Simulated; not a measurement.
# C2H5Se (charge -1): ladder of methods at one geometry in Python

The task is a ladder of methods at one geometry, for C2H5Se (charge -1).

Program: the Python package of the program. The levels of theory stand in the script. These are calculated values, not measurements.

### 1 The structure

Bond lengths: C1–C2 1.521 Å, C2–Se3 1.947 Å, C1–H4 1.111 Å, C1–H5 1.110 Å, C1–H6 1.111 Å, C2–H7 1.110 Å, C2–H8 1.110 Å. Angles: C1–C2–Se3 110.2°, C1–C2–H7 109.7°, C1–C2–H8 109.7°, Se3–C2–H7 109.1°, Se3–C2–H8 109.1°, H7–C2–H8 109.0°, C2–C1–H4 110.1°, C2–C1–H5 109.6°, C2–C1–H6 110.1°, H4–C1–H5 108.9°, H4–C1–H6 109.3°, H5–C1–H6 108.9°.

Input file c2h5se.xyz:

```xyz
8

C    -0.77420    0.20900   -0.00790
C     0.63650   -0.35690    0.03860
Se    1.94040    1.05890   -0.25480
H    -0.96830    0.66800   -1.00030
H    -1.50920   -0.60610    0.16040
H    -0.90290    0.97750    0.78350
H     0.75630   -1.12960   -0.74980
H     0.82150   -0.82090    1.03030
```

### 2 Script

File methods_c2h5se.py:

```python
"""One geometry of C2H5Se(-), method by method."""

import dft

BASIS = "def2-SVP"
CHARGE = -1

mol = dft.Crystal.molecule_from_extxyz("c2h5se.xyz")

model = mol.calculation().basis(gaussian=BASIS).charge(CHARGE)

methods = ["mp2", "ccsd", "ccsd_t"]
reports = [model.correlation(m).run(threads=1, backend="cpu").report for m in methods]
print(f"Hartree-Fock reference {reports[0]['reference_energy_ev'] / 27.211386246:.6f} Ha")
best = reports[-1]["free_energy_ev"] - reports[-1]["reference_energy_ev"]
for method, each in zip(methods, reports):
    gained = each["free_energy_ev"] - each["reference_energy_ev"]
    print(f"{method:8s} total {each['free_energy_ev'] / 27.211386246:.6f} Ha  correlation {gained:9.4f} eV  ({100 * gained / best:.1f} % of the last)")
```

### 3 Launch

Started as:

```console
python methods_c2h5se.py
```

The log of the run:

```text
Hartree-Fock reference -2478.133590 Ha
mp2      total -2478.664516 Ha  correlation  -14.4472 eV  (92.0 % of the last)
ccsd     total -2478.695150 Ha  correlation  -15.2808 eV  (97.3 % of the last)
ccsd_t   total -2478.710623 Ha  correlation  -15.7019 eV  (100.0 % of the last)
```

Run time: 15 s. Hardware: 1 thread of Arm Neoverse V1, shared host; peak memory 0.34 GiB.

### 4 The engine's runs

One row for each of the 3 runs:

```tsv
run	method	energy (eV)	iterations in all	CPU time (s)
1	mp2	-67447.8975	12	1.3
2	ccsd	-67448.7311	18	4.9
3	ccsd_t	-67449.1522	18	8.1
```

Correlation energies (total less mean field):

```tsv
method	correlation (eV)	share of the last	miss against the last (eV)	CPU time (s)
mp2	-14.447	92.0 %	+1.255	1.3
ccsd	-15.281	97.3 %	+0.421	4.9
ccsd_t	-15.702	100.0 %	+0.000	8.1
```

### 5 Outcome

| quantity | value |
| --- | --- |
| runs compared | 3 |
| correlation energy, last run | -15.702 eV |

In words: mp2 catches 92 % of the correlation energy of ccsd_t. In CPU time, run 3 (ccsd_t) cost about 6.4 times as much as run 1 (mp2). What to keep in mind:
- The geometry is a force-field or estimated start, not a minimum of this method, and the basis set is short of its limit. A lower total doesn't mark the better method: functionals have no common bound, and MP2 and coupled cluster aren't variational.
- Inner cores stay frozen; a filled d shell under the valence of the heavier atoms is correlated with it.
- Anions want diffuse functions, which this basis lacks.
